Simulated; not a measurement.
## C3H9BSi, SMILES BC(=C)C[SiH3]: a single point in a Gaussian basis, step by step

Computed with an electronic-structure code, Python API.

Run as a notebook:

In [1]:
```python
from pathlib import Path
import json

import dft
from ase import Atoms
```

In [2]:
```python
atoms = Atoms(["B", "C", "C", "C", "Si", "H", "H", "H", "H", "H", "H", "H", "H", "H"], positions=[
    [-1.3083, 1.3796, -0.4132],
    [-0.1603, 0.7411, 0.3336],
    [-0.1488, 0.769, 1.6608],
    [0.9854, 0.0376, -0.4546],
    [0.468, -1.787, -0.6837],
    [-2.215, 1.99, 0.1727],
    [-1.3889, 1.381, -1.6002],
    [0.7314, 0.3003, 2.207],
    [-0.8842, 1.2825, 2.2969],
    [1.0329, 0.4877, -1.4318],
    [1.8813, 0.0956, 0.0893],
    [0.3585, -2.4046, 0.6721],
    [1.4725, -2.4281, -1.4513],
    [-0.8375, -1.8739, -1.3687],
])
system = dft.Crystal.molecule_from_ase(atoms)
```

In [3]:
```python
calc = (
    system.calculation()
    .basis(gaussian="6-31G*")
    .functional("PBE0")
    .orbitals()
)
out = calc.run(threads=1, backend="cpu", runs_dir="c3h9bsi_runs")
r = out.report
```

In [4]:
```python
r["converged"], r["free_energy_ev"]
```
Out [4]:
```text
(True, -11801.131252513294)
```

In [5]:
```python
for key in ("converged", "free_energy_ev", "reference_energy_ev", "n_frozen", "n_occupied", "n_virtual"):
    print(f"{key:22s} {r[key]}")
```
```text
converged              True
free_energy_ev         -11801.131252513294
reference_energy_ev    -11801.131252513294
n_frozen               0
n_occupied             [23, 23]
n_virtual              [74, 74]
```

In [6]:
```python
lines = Path(r["orbitals_path"]).read_text().splitlines()
field_of = lambda key: [line.split("=")[1].strip() for line in lines if line.startswith(key)]
orbitals = [(27.211386 * float(e), s, float(n)) for e, s, n in zip(field_of("Ene="), field_of("Spin="), field_of("Occup="))]
homo = max(e for e, _, n in orbitals if n > 0.5)
lumo = min(e for e, _, n in orbitals if n < 0.5)
print(f"HOMO {homo:.3f} eV, LUMO {lumo:.3f} eV, gap {lumo - homo:.3f} eV")
with open("c3h9bsi.json", "w") as handle:
    json.dump({k: r[k] for k in ("free_energy_ev", "reference_energy_ev", "n_occupied", "n_virtual")}, handle, indent=1)
```
```text
HOMO -7.475 eV, LUMO -1.743 eV, gap 5.732 eV
```

File `c3h9bsi.json` afterwards:
```json
{
 "free_energy_ev": -11801.131252513294,
 "reference_energy_ev": -11801.131252513294,
 "n_occupied": [
  23,
  23
 ],
 "n_virtual": [
  74,
  74
 ]
}
```

What to keep in mind:
- Total energies depend on the basis set; only differences at equal settings carry meaning.
- The geometry is a force-field or estimated start, not a minimum of this method, and the basis set is short of its limit.
- Levels such as HOMO and LUMO are orbital energies: with these approximate functionals they aren't the ionisation energy and electron affinity, and their gap isn't the fundamental gap.
- Timing: 4 s on 1 thread of Arm Neoverse V2 (shared host), peak memory 0.26 GiB.
